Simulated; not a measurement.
# SiO2 (1T sheet): nanotubes, part 2 of 4

Aim: for SiO2 (1T sheet), find the cost of rolling the sheet, and the tubes' gaps. The parent is relaxed first.

DFT PBE, scalar-relativistic, plane waves, PAW. The steps go on from the part before.

**3. A loose first relaxation**

Input file input.yaml:

```yaml
crystal:
  lattice:
    - [2.321001, 0.0, 0.0]
    - [-1.1605, 2.010046, 0.0]
    - [0.0, 0.0, 18.0]
  atoms:
    - { symbol: Si, position: [0.33333333, 0.66666667, 0.5] }
    - { symbol: O, position: [0.66666667, 0.33333333, 0.55311191] }
    - { symbol: O, position: [0.0, 0.0, 0.44688809] }
  periodic: [true, true, false]
basis:
  ecutwfc: 420
kpoints:
  mp_grid: { grid: [12, 12, 1] }
hamiltonian:
  xc: pbe
scf:
  occupations: { method: gaussian, width: 0.1 }
output:
  forces: true
  stress: true
  eigenvalues: true
relax:
  adjacent_minimum: "off"
  f_tol: 0.05
  max_steps: 80
  cell: { stress_2d_tol: 0.02 }
```

Command:

```sh
dft run input.yaml --threads 8 --pin off --max-ram 18432MiB --backend cpu --events-out ev --progress --plain --runs-dir out
```

The log of the run:

```text
Warning: crystal.periodic: the lattice vector that does not repeat stood 0.000° off the slab's normal, 18.000 Å along it as the deck builds it. The run solves the slab on a vector along the normal, 27.624 Å long, with every atom where it was (on the deck's vector they left 16.09 Å outside them, and the widest stretch free of ions among them is 0.96 Å). A fractional position that the run reports is one of the run's cell, which starts as this one, and not of the deck's: it goes into a deck with that cell's vectors. The slab on that cell runs as it stands in a deck that lists each atom with its symbol and moment, types crystal.periodic and leaves out crystal.checkpoint, crystal.saddle_side, crystal.structure_sha256, crystal.space_group, crystal.setting, crystal.reduce_to_primitive, crystal.supercell, crystal.defects and each atom's wyckoff. Where those keys changed the vectors of the plane, lay the indices of each lattice_plane and lattice_line anew on these rows. Along the normal they count this vector already. An outside_sphere can name other atoms there (type this run's as sites). In the order of the run's atom list the slab is: crystal.lattice: [[2.321001, 0.0, 0.0], [-1.1605, 2.010046, 0.0], [0.0, -0.0, 27.62405752]]; position: [0.33333333, 0.66666667, 0.32580297059850605]; position: [0.66666667, 0.33333333, 0.36041100670282705]; position: [0.0, 0.0, 0.29119493449418504];
Warning: RAYON_NUM_THREADS=8 ignored (pool sized by the plan → 8); use --threads N
crystal.periodic: the lattice vector that does not repeat stood 0.000° off the slab's normal, 18.000 Å along it as the deck builds it. The run solves the slab on a vector along the normal, 27.624 Å long, with every atom where it was (on the deck's vector they left 16.09 Å outside them, and the widest stretch free of ions among them is 0.96 Å). A fractional position that the run reports is one of the run's cell, which starts as this one, and not of the deck's: it goes into a deck with that cell's vectors. The slab on that cell runs as it stands in a deck that lists each atom with its symbol and moment, types crystal.periodic and leaves out crystal.checkpoint, crystal.saddle_side, crystal.structure_sha256, crystal.space_group, crystal.setting, crystal.reduce_to_primitive, crystal.supercell, crystal.defects and each atom's wyckoff. Where those keys changed the vectors of the plane, lay the indices of each lattice_plane and lattice_line anew on these rows. Along the normal they count this vector already. An outside_sphere can name other atoms there (type this run's as sites). In the order of the run's atom list the slab is: crystal.lattice: [[2.321001, 0.0, 0.0], [-1.1605, 2.010046, 0.0], [0.0, -0.0, 27.62405752]]; position: [0.33333333, 0.66666667, 0.32580297059850605]; position: [0.66666667, 0.33333333, 0.36041100670282705]; position: [0.0, 0.0, 0.29119493449418504];
Engine: dft, x86_64-unknown-linux-gnu
Pseudopotentials: kind: paw
Pseudopotential: Si, paw, valence charge 4, recommended cutoff 420 eV (normal), Si.paw
Pseudopotential: O, paw, valence charge 6, recommended cutoff 420 eV (normal), O.paw
Functional definition: PBE
  parameter kappa = 0.804
  parameter beta = 0.06672455060314922
  exchange = pbe_x(kappa = kappa, mu = beta*pi^2/3)
  correlation = pbe_c(beta = beta)
Crystal: 3 atoms, lattice volume = 128.875 Å³
Basis set: ecut = 420 eV, 2481 PW (Γ), exchange–correlation on 32×32×384 points (8 copies of the dense FFT grid, shifted against one another)
Bands: 12, of which v1, the nominal top of the filled ones, is band 8 counted from 1 (7 counted from 0)
Symmetry: 12 space group operations
Space group: P-3m1 (ITA 164), of the structure as read, at distance tolerance 5.1e-5 Å
k-points: 19 of 144
Non-local potential: Si, projectors of the file, l = 0: 2, l = 1: 2, l = 2: 2
Non-local potential: O, projectors of the file, l = 0: 2, l = 1: 2, l = 2: 1
PAW form: soft (Blöchl's): semilocal exchange-correlation on the pseudo side does not see the compensation charge
PAW one-centre angular grid: Si, 110 points (default); XC on 64 Gauss nodes
PAW one-centre angular grid: O, 110 points (default); XC on 64 Gauss nodes
Initial density: superposition of atomic densities (neutral atoms: chi_scale 0, normalization atom), corrected by the library's trained network
Initial wavefunctions: pseudopotential atomic-orbital guess
Functional: x = pbe(κ = 0.804, μ = 0.2195149727645171), c = pbe(β = 0.06672455060314922)
SCF iter   1: F=—  HF=-1770.017659 eV  |F-HF|=—  |Δ(HF+E_count)|=         —  Δρ=7.09e-3  dr2=5.57e-2  ethr=1.77e-3  ⟨swp⟩=15.5  Hψ=3302  notcnv=0
preconditioner: auto → none  [insulator: Δε(μ)=7.821 eV  Ē_g=20.379 eV  σ=0.100 eV  W_gap=1.00  n_scr=16 (ndim 8)  ℏωp=13.1 eV  f_vac=0.817  D(μ)=0.00/eV (n_scr^D=0)  ε∞_Penn≈1.4]
SCF iter   2: F=—  HF=-1769.999331 eV  |F-HF|=—  |Δ(HF+E_count)|=   1.83e-2  Δρ=1.71e-3  dr2=2.78e-3  ethr=3.48e-4  ⟨swp⟩=4.1  Hψ=768  notcnv=0
SCF iter   3: F=—  HF=-1769.999496 eV  |F-HF|=—  |Δ(HF+E_count)|=   1.65e-4  Δρ=6.73e-4  dr2=4.18e-4  ethr=1.74e-5  ⟨swp⟩=3.3  Hψ=553  notcnv=0
SCF iter   4: F=—  HF=-1769.999878 eV  |F-HF|=—  |Δ(HF+E_count)|=   3.82e-4  Δρ=2.07e-4  dr2=6.23e-5  ethr=2.61e-6  ⟨swp⟩=3.8  Hψ=598  notcnv=0
SCF iter   5: F=—  HF=-1769.999854 eV  |F-HF|=—  |Δ(HF+E_count)|=   2.42e-5  Δρ=6.06e-5  dr2=1.79e-6  ethr=3.90e-7  ⟨swp⟩=3.6  Hψ=521  notcnv=0
iter 6 did not close the SCF: its close was put off until two iterations running show no level that it waits for move by more than its bar (scf_convergence_deferred on its scf_iter line)
SCF iter   6: F=-1769.999860 eV  HF=-1769.999860 eV  |F-HF|=9.56e-8  |Δ(HF+E_count)|=   6.26e-6  Δρ=7.39e-6  dr2=3.23e-8  ethr=6.25e-10  ⟨swp⟩=16.8  Hψ=2618  notcnv=0
iter 7 did not close the SCF: its close was put off until two iterations running show no level that it waits for move by more than its bar (scf_convergence_deferred on its scf_iter line)
SCF iter   7: F=-1769.999860 eV  HF=-1769.999860 eV  |F-HF|=2.85e-9  |Δ(HF+E_count)|=   1.00e-7  Δρ=6.42e-7  dr2=2.13e-10  ethr=2.02e-10  ⟨swp⟩=9.7  Hψ=1596  notcnv=0
iter 8 did not close the SCF: its close was put off until two iterations running show no level that it waits for move by more than its bar (scf_convergence_deferred on its scf_iter line)
SCF iter   8: F=-1769.999860 eV  HF=-1769.999860 eV  |F-HF|=7.46e-11  |Δ(HF+E_count)|=   2.86e-9  Δρ=1.02e-7  dr2=7.07e-12  ethr=1.33e-12  ⟨swp⟩=3.8  Hψ=1082  notcnv=0
SCF iter   9: F=-1769.999860 eV  HF=-1769.999860 eV  |F-HF|=3.64e-12  |Δ(HF+E_count)|=  4.57e-11  Δρ=1.17e-8  dr2=2.20e-13  ethr=1.00e-12  ⟨swp⟩=3.1  Hψ=829  notcnv=0
SCF 1 converged in 9 iterations: F = -1769.999860 eV  dr2 = 2.20e-13
relax step   1: F+E_penalty+E_count = -1769.99986001 eV  Δ(F+E_penalty+E_count) = +0.000e0 eV  max|allowed force component| = 2.736e0 eV/Å  Δτ_max = 0.0000 Å  P = +81.409 N/m  Ω = 128.875 Å³  fix = [c, alpha, beta]  reactions: c +0.000 N/m  (9 SCF iters, dr2 threshold 1.00e-7 eV, accepted)
Crystal: 3 atoms, lattice volume = 141.923 Å³
Basis set: ecut = 420 eV, 2703 PW (Γ), exchange–correlation on 32×32×384 points (8 copies of the dense FFT grid, shifted against one another)
Initial density: handed on by an earlier stage of this run
Initial wavefunctions: those handed on with the density
iter 1 solved again at ethr=8.22e-4 eV; its pass at ethr=3.10e-3 eV (dr2=1.32e-1 eV) is discarded
SCF iter   1: F=—  HF=-1771.815507 eV  |F-HF|=—  |Δ(HF+E_count)|=         —  Δρ=1.01e-2  dr2=1.32e-1  ethr=8.22e-4  ⟨swp⟩=1.5  Hψ=2461  notcnv=0
preconditioner: auto → none  [insulator: Δε(μ)=7.938 eV  Ē_g=19.337 eV  σ=0.100 eV  W_gap=1.00  n_scr=16 (ndim 8)  ℏωp=12.5 eV  f_vac=0.818  D(μ)=0.00/eV (n_scr^D=0)  ε∞_Penn≈1.4]
SCF iter   2: F=—  HF=-1771.766451 eV  |F-HF|=—  |Δ(HF+E_count)|=   4.91e-2  Δρ=2.85e-3  dr2=4.17e-3  ethr=8.22e-4  ⟨swp⟩=4.3  Hψ=711  notcnv=0
SCF iter   3: F=—  HF=-1771.765413 eV  |F-HF|=—  |Δ(HF+E_count)|=   1.04e-3  Δρ=1.24e-3  dr2=8.31e-4  ethr=2.61e-5  ⟨swp⟩=3.8  Hψ=603  notcnv=0
SCF iter   4: F=—  HF=-1771.765411 eV  |F-HF|=—  |Δ(HF+E_count)|=   2.02e-6  Δρ=3.20e-4  dr2=1.55e-4  ethr=5.20e-6  ⟨swp⟩=3.5  Hψ=512  notcnv=0
SCF iter   5: F=—  HF=-1771.765319 eV  |F-HF|=—  |Δ(HF+E_count)|=   9.24e-5  Δρ=7.06e-5  dr2=4.27e-6  ethr=9.66e-7  ⟨swp⟩=3.7  Hψ=500  notcnv=0
SCF iter   6: F=—  HF=-1771.765319 eV  |F-HF|=—  |Δ(HF+E_count)|=   3.49e-7  Δρ=3.51e-5  dr2=8.92e-7  ethr=2.67e-8  ⟨swp⟩=3.4  Hψ=560  notcnv=0
iter 7 did not close the SCF: its close was put off until two iterations running show no level that it waits for move by more than its bar (scf_convergence_deferred on its scf_iter line)
SCF iter   7: F=-1771.765319 eV  HF=-1771.765319 eV  |F-HF|=9.31e-8  |Δ(HF+E_count)|=   2.24e-7  Δρ=1.37e-5  dr2=1.36e-7  ethr=1.87e-9  ⟨swp⟩=18.5  Hψ=2308  notcnv=0
SCF iter   8: F=-1771.765319 eV  HF=-1771.765319 eV  |F-HF|=7.78e-10  |Δ(HF+E_count)|=   3.76e-8  Δρ=1.19e-6  dr2=1.09e-9  ethr=8.47e-10  ⟨swp⟩=5.4  Hψ=1315  notcnv=0
SCF 2 converged in 8 iterations: F = -1771.765319 eV  dr2 = 1.09e-9
relax step   2: F+E_penalty+E_count = -1771.76531877 eV  Δ(F+E_penalty+E_count) = -1.765e0 eV  max|allowed force component| = 1.570e0 eV/Å  Δτ_max = 0.0107 Å  P = +44.565 N/m  Ω = 141.923 Å³  energy of the carried Pulay correction = -1.148e-2 eV  fix = [c, alpha, beta]  reactions: c +0.000 N/m  (8 SCF iters, dr2 threshold 3.00e-7 eV, accepted)
Crystal: 3 atoms, lattice volume = 155.423 Å³
Basis set: ecut = 420 eV, 3087 PW (Γ), exchange–correlation on 32×32×384 points (8 copies of the dense FFT grid, shifted against one another)
iter 1 solved again at ethr=7.31e-4 eV; its pass at ethr=3.10e-3 eV (dr2=1.17e-1 eV) is discarded
SCF iter   1: F=—  HF=-1772.713468 eV  |F-HF|=—  |Δ(HF+E_count)|=         —  Δρ=9.34e-3  dr2=1.17e-1  ethr=7.31e-4  ⟨swp⟩=1.5  Hψ=2493  notcnv=0
preconditioner: auto → none  [insulator: Δε(μ)=7.915 eV  Ē_g=18.567 eV  σ=0.100 eV  W_gap=1.00  n_scr=16 (ndim 8)  ℏωp=11.9 eV  f_vac=0.818  D(μ)=0.00/eV (n_scr^D=0)  ε∞_Penn≈1.4]
SCF iter   2: F=—  HF=-1772.672518 eV  |F-HF|=—  |Δ(HF+E_count)|=   4.09e-2  Δρ=2.73e-3  dr2=5.13e-3  ethr=7.30e-4  ⟨swp⟩=4.2  Hψ=754  notcnv=0
SCF iter   3: F=—  HF=-1772.671366 eV  |F-HF|=—  |Δ(HF+E_count)|=   1.15e-3  Δρ=1.10e-3  dr2=8.28e-4  ethr=3.21e-5  ⟨swp⟩=3.6  Hψ=554  notcnv=0
SCF iter   4: F=—  HF=-1772.671442 eV  |F-HF|=—  |Δ(HF+E_count)|=   7.60e-5  Δρ=4.20e-4  dr2=1.91e-4  ethr=5.17e-6  ⟨swp⟩=3.3  Hψ=490  notcnv=0
SCF iter   5: F=—  HF=-1772.671357 eV  |F-HF|=—  |Δ(HF+E_count)|=   8.55e-5  Δρ=6.86e-5  dr2=4.85e-6  ethr=1.19e-6  ⟨swp⟩=3.3  Hψ=464  notcnv=0
SCF iter   6: F=—  HF=-1772.671358 eV  |F-HF|=—  |Δ(HF+E_count)|=   1.55e-6  Δρ=2.88e-5  dr2=6.81e-7  ethr=3.03e-8  ⟨swp⟩=3.4  Hψ=571  notcnv=0
iter 7 did not close the SCF: its close was put off until two iterations running show no level that it waits for move by more than its bar (scf_convergence_deferred on its scf_iter line)
SCF iter   7: F=-1772.671358 eV  HF=-1772.671358 eV  |F-HF|=4.78e-8  |Δ(HF+E_count)|=   1.06e-7  Δρ=9.21e-6  dr2=7.02e-8  ethr=1.87e-9  ⟨swp⟩=17.9  Hψ=2338  notcnv=0
SCF iter   8: F=-1772.671358 eV  HF=-1772.671358 eV  |F-HF|=2.71e-10  |Δ(HF+E_count)|=   1.43e-8  Δρ=7.12e-7  dr2=4.39e-10  ethr=4.39e-10  ⟨swp⟩=4.7  Hψ=1253  notcnv=0
SCF 3 converged in 8 iterations: F = -1772.671358 eV  dr2 = 4.39e-10
relax step   3: F+E_penalty+E_count = -1772.67135828 eV  Δ(F+E_penalty+E_count) = -9.060e-1 eV  max|allowed force component| = 4.570e-1 eV/Å  Δτ_max = 0.0043 Å  P = +17.687 N/m  Ω = 155.423 Å³  energy of the carried Pulay correction = -2.225e-2 eV  fix = [c, alpha, beta]  reactions: c +0.000 N/m  (8 SCF iters, dr2 threshold 3.00e-7 eV, accepted)
[... from here on, the SCF cycles and remarks between the steps are left out ...]
relax step   4: F+E_penalty+E_count = -1772.89134596 eV  Δ(F+E_penalty+E_count) = -2.200e-1 eV  max|allowed force component| = 1.719e-2 eV/Å  Δτ_max = 0.0100 Å  P = +2.840 N/m  Ω = 165.720 Å³  energy of the carried Pulay correction = -2.981e-2 eV  fix = [c, alpha, beta]  reactions: c +0.000 N/m  (8 SCF iters, dr2 threshold 3.00e-7 eV, accepted)
relax step   5: F+E_penalty+E_count = -1772.89724126 eV  Δ(F+E_penalty+E_count) = -5.895e-3 eV  max|allowed force component| = 1.489e-2 eV/Å  Δτ_max = 0.0038 Å  P = +0.201 N/m  Ω = 167.899 Å³  energy of the carried Pulay correction = -3.135e-2 eV  fix = [c, alpha, beta]  reactions: c +0.000 N/m  (7 SCF iters, dr2 threshold 3.00e-7 eV, accepted)
relax step   6: F+E_penalty+E_count = -1772.89716129 eV  Δ(F+E_penalty+E_count) = +7.997e-5 eV  max|allowed force component| = 6.924e-3 eV/Å  Δτ_max = 0.0012 Å  P = +0.016 N/m  Ω = 168.096 Å³  energy of the carried Pulay correction = -3.149e-2 eV  fix = [c, alpha, beta]  reactions: c +0.000 N/m  (5 SCF iters, dr2 threshold 7.10e-8 eV, accepted)
relax step   7: F+E_penalty+E_count = -1773.11364478 eV  Δ(F+E_penalty+E_count) = -2.165e-1 eV  max|allowed force component| = 7.050e-2 eV/Å  Δτ_max = 0.0000 Å  P = +5.360 N/m  Ω = 168.096 Å³  fix = [c, alpha, beta]  reactions: c +0.000 N/m  stress off target by 5.36e0 N/m on what of the cell is left free  SCF on the basis re-selected at this cell (its energy is not comparable with the rows above)  (9 SCF iters)
relax step   8: F+E_penalty+E_count = -1773.14189528 eV  Δ(F+E_penalty+E_count) = -2.825e-2 eV  max|allowed force component| = 6.156e-3 eV/Å  Δτ_max = 0.0075 Å  P = +1.160 N/m  Ω = 172.684 Å³  energy of the carried Pulay correction = -4.507e-3 eV  fix = [c, alpha, beta]  reactions: c +0.000 N/m  (6 SCF iters, dr2 threshold 3.00e-7 eV, accepted)
relax step   9: F+E_penalty+E_count = -1773.14200422 eV  Δ(F+E_penalty+E_count) = -1.089e-4 eV  max|allowed force component| = 1.981e-2 eV/Å  Δτ_max = 0.0037 Å  P = -0.032 N/m  Ω = 174.174 Å³  energy of the carried Pulay correction = -6.188e-3 eV  fix = [c, alpha, beta]  reactions: c -0.000 N/m  (6 SCF iters, dr2 threshold 3.00e-7 eV, accepted)
relax step  10: F+E_penalty+E_count = -1773.14212904 eV  Δ(F+E_penalty+E_count) = -1.248e-4 eV  max|allowed force component| = 3.080e-3 eV/Å  Δτ_max = 0.0010 Å  P = -0.003 N/m  Ω = 174.085 Å³  energy of the carried Pulay correction = -6.084e-3 eV  fix = [c, alpha, beta]  reactions: c -0.000 N/m  (6 SCF iters, dr2 threshold 1.78e-9 eV, accepted)
relax step  11: F+E_penalty+E_count = -1773.14864740 eV  Δ(F+E_penalty+E_count) = -6.518e-3 eV  max|allowed force component| = 6.314e-4 eV/Å  Δτ_max = 0.0000 Å  P = +0.075 N/m  Ω = 174.085 Å³  fix = [c, alpha, beta]  reactions: c +0.000 N/m  stress off target by 7.45e-2 N/m on what of the cell is left free  SCF on the basis re-selected at this cell (its energy is not comparable with the rows above)  (7 SCF iters)
relax step  12: F+E_penalty+E_count = -1773.14858047 eV  Δ(F+E_penalty+E_count) = +6.694e-5 eV  max|allowed force component| = 4.610e-5 eV/Å  Δτ_max = 0.0002 Å  P = +0.005 N/m  Ω = 174.173 Å³  energy of the carried Pulay correction = -7.504e-5 eV  fix = [c, alpha, beta]  reactions: c +0.000 N/m  (4 SCF iters, dr2 threshold 9.78e-9 eV, accepted)
iter 1 solved again at ethr=4.84e-7 eV; its pass at ethr=3.10e-3 eV (dr2=7.75e-5 eV) is discarded
SCF iter   1: F=—  HF=-1773.148722 eV  |F-HF|=—  |Δ(HF+E_count)|=         —  Δρ=4.57e-6  dr2=1.10e-8  ethr=4.84e-7  ⟨swp⟩=5.8  Hψ=4020  notcnv=0
eigensolver tolerance schedule: the retry pair's looser diagonalisation over-reported the residual by 7061.78 of it (diagonalisation noise at an unbounded share of the residual, at the tolerance the schedule requests for it); recorded, not acted on — ethr = c·dr2/N_el stays at c = 1.0e-1
SCF iter   2: F=—  HF=-1773.148689 eV  |F-HF|=—  |Δ(HF+E_count)|=   3.29e-5  Δρ=2.24e-6  dr2=5.99e-9  ethr=6.86e-11  ⟨swp⟩=5.7  Hψ=854  notcnv=0
SCF iter   3: F=—  HF=-1773.148689 eV  |F-HF|=—  |Δ(HF+E_count)|=  6.98e-10  Δρ=1.19e-6  dr2=5.36e-10  ethr=3.74e-11  ⟨swp⟩=2.6  Hψ=391  notcnv=0
SCF iter   4: F=—  HF=-1773.148689 eV  |F-HF|=—  |Δ(HF+E_count)|=  4.22e-10  Δρ=2.90e-7  dr2=1.07e-10  ethr=3.35e-12  ⟨swp⟩=3.4  Hψ=550  notcnv=0
SCF iter   5: F=—  HF=-1773.148689 eV  |F-HF|=—  |Δ(HF+E_count)|=  1.77e-11  Δρ=1.13e-7  dr2=2.41e-11  ethr=1.00e-12  ⟨swp⟩=2.8  Hψ=395  notcnv=0
SCF iter   6: F=-1773.148689 eV  HF=-1773.148689 eV  |F-HF|=1.09e-11  |Δ(HF+E_count)|=  3.64e-12  Δρ=2.25e-8  dr2=7.52e-13  ethr=1.00e-12  ⟨swp⟩=14.6  Hψ=2117  notcnv=0
SCF 13 converged in 6 iterations: F = -1773.148689 eV  dr2 = 7.52e-13
relax step  13: F+E_penalty+E_count = -1773.14868949 eV  Δ(F+E_penalty+E_count) = -1.090e-4 eV  max|allowed force component| = 3.905e-5 eV/Å  Δτ_max = 0.0000 Å  P = +0.006 N/m  Ω = 174.173 Å³  fix = [c, alpha, beta]  reactions: c +0.000 N/m  stress off target by 6.32e-3 N/m on what of the cell is left free  SCF on the basis re-selected at this cell (its energy is not comparable with the rows above)  (6 SCF iters)
basis re-selected at this cell: Δ(F+E_penalty+E_count) = -1.090e-4 eV, ΔP = +0.001 N/m vs the last step (what re-selecting the basis moved, of the pressure what is left beyond the Pulay correction that the steps carried, after the strain that the cell walked since its last selection, with what the two solves' SCF thresholds leave and, on support functions, any second-order correction that the steps lacked; it is no measure of the basis error at this ecutwfc). This SCF's stress stands 6.32e-3 N/m from its target on what of the cell is left free (relax.cell.stress_2d_tol is 2.00e-2 N/m) and its largest allowed force component is 3.90e-5 eV/Å (relax.f_tol is 5.00e-2 eV/Å): within both
SCF converged after 6 iterations
Free energy (F): -1773.148689 eV
Harris-Foulkes:  -1773.148689 eV  (|F-HF|=1.09e-11)
Internal energy: -1773.148689 eV  (E = F + TS)
E sigma→0 (E₀):  -1773.148689 eV
Fermi energy:    -5.669970 eV
--- Per-component energies (eV) ---
  E_band       = -254.068326
  E_kinetic    = 403.956685
  E_local      = -22173.118295  (includes V_loc(G=0)·N_el)
  E_nonlocal   = 117.823617
  E_hartree    = 10855.813629
  E_xc         = -205.700038
  E_vxc        = -239.304895  (∫ρ·V_xc dr)
  E_paw        = -829.783057  (= ΣΔE_a)
  E_vpaw       = -75.057775  (= ΣTr[D̂ρ^β])
  E_aug_tail   = 0.005046  (compensation charges beyond the density's cutoff)
  E_ewald      = 10057.853724
  E_smearing   = -0.000000  (= −TS)
  E_closure    = -0.000000  (closes the sum)
  Σ components = -1773.148689   (vs F -1773.148689, Δ=0.00e0)
--- Forces (eV/Å), atoms counted from 1 ---
  atom   1  Si     0.00000000     0.00000000     0.00000000
  atom   2  O      0.00000000    -0.00000000     0.00003905
  atom   3  O     -0.00000000     0.00000000    -0.00003905
  max |Σ_I F_I| component: 7.40e-17 eV/Å
--- 2D stress c σ (N/m, compression-positive) ---
        0.006318      -0.000000      -0.000000
       -0.000000       0.006318      -0.000000
       -0.000000      -0.000000       0.000000
  P = ½ c Tr σ = 0.0063 N/m
--- Band table (eV; the first three rows and the last of 19) ---
  k-point 0: bands = ["-29.9343", "-26.2080", "-13.4491", "-10.8946", "-10.8946", "-9.8377", "-9.8377", "-9.5402", "-2.3722", "-0.5907 (-0.5909°)", "-0.1872", "-0.0816"]
  k-point 1: bands = ["-29.8141", "-26.1602", "-13.4025", "-11.5833", "-11.0748", "-10.2205", "-9.8182", "-9.2854", "-1.9412", "-0.3265 (-0.3273°)", "0.0837", "0.1075"]
  k-point 2: bands = ["-29.4631", "-26.0356", "-13.3957", "-12.8748", "-11.4812", "-11.0216", "-9.8380", "-9.0460", "-0.9996 (-0.9996°)", "0.2061 (0.2053°)", "0.5706", "0.8722"]
  k-point 18: bands = ["-26.3817", "-26.3817", "-16.6262", "-14.4593", "-14.4593", "-12.8532", "-9.5693", "-9.5693", "1.6075", "4.9164", "5.0453", "5.0453"]
  ° read free of the cell's end (the report's vacuum.weakly_bound_levels)
--- Relaxed structure (10 steps of the walk, 10 accepted, 3 SCFs on fresh bases) ---
  F+E_penalty+E_count = -1773.14868949 eV   max|allowed force component| = 3.905e-5 eV/Å   (the final SCF, on the basis selected at the relaxed cell)
  cell:  # Å, volume = 174.1734 Å³
    - [2.698247673561817, -3.355952784059082e-7, 6.622328125980357e-96]
    - [-1.3491235461468716, 2.336751198804434, -5.491516407567603e-97]
    - [7.881753442097441e-95, 3.795832213730116e-95, 27.62405752]
  atoms:
    - { symbol: Si, position: [0.3333333333333333, 0.6666666666666666, 0.32580297059850616] }
    - { symbol: O, position: [0.6666666666666666, 0.3333333333333333, 0.35895418176766186] }
    - { symbol: O, position: [1.9524634235162713e-34, 6.770276728465151e-34, 0.29265175942935046] }
```

Hardware: 8 threads of Intel Xeon 6975P-C (Granite Rapids), shared host; peak memory 0.55 GiB.

Step by step:

```
step  E - E(step 1) (eV/cell)  largest force component (eV/Å)  pressure (GPa)  volume (Å³)
   1                   0.0000                          2.7358             n/a       128.88
   2                  -1.7655                          1.5703             n/a       141.92
   3                  -2.6715                          0.4570             n/a       155.42
   4                  -2.8915                          0.0172             n/a       165.72
   5                  -2.8974                          0.0149             n/a       167.90
   6                  -2.8973                          0.0069             n/a       168.10
   7                  -3.1138                          0.0705             n/a       168.10
   8                  -3.1420                          0.0062             n/a       172.68
   9                  -3.1421                          0.0198             n/a       174.17
  10                  -3.1423                          0.0031             n/a       174.08
  11                  -3.1488                          0.0006             n/a       174.08
  12                  -3.1487                          0.0000             n/a       174.17
  13                  -3.1488                          0.0000             n/a       174.17
```

Step 1 is the start. Steps 7, 11, 13 each repeat the geometry before them on a plane-wave basis chosen anew, so the energy can jump there without any move.

|  | before | after | change |
| --- | --- | --- | --- |
| a (Å) | 2.321 | 2.698 | +16.3 % |
| b (Å) | 2.321 | 2.698 | +16.3 % |
| shortest distance (Å) | 1.646 | 1.807 | +9.8 % |
| space group (0.01 Å) | P-3m1 | P-3m1 | same |

Forces and stress were held to the start's 12 operations: a distortion of lower symmetry was not tested.

[end of part 2 of 4]
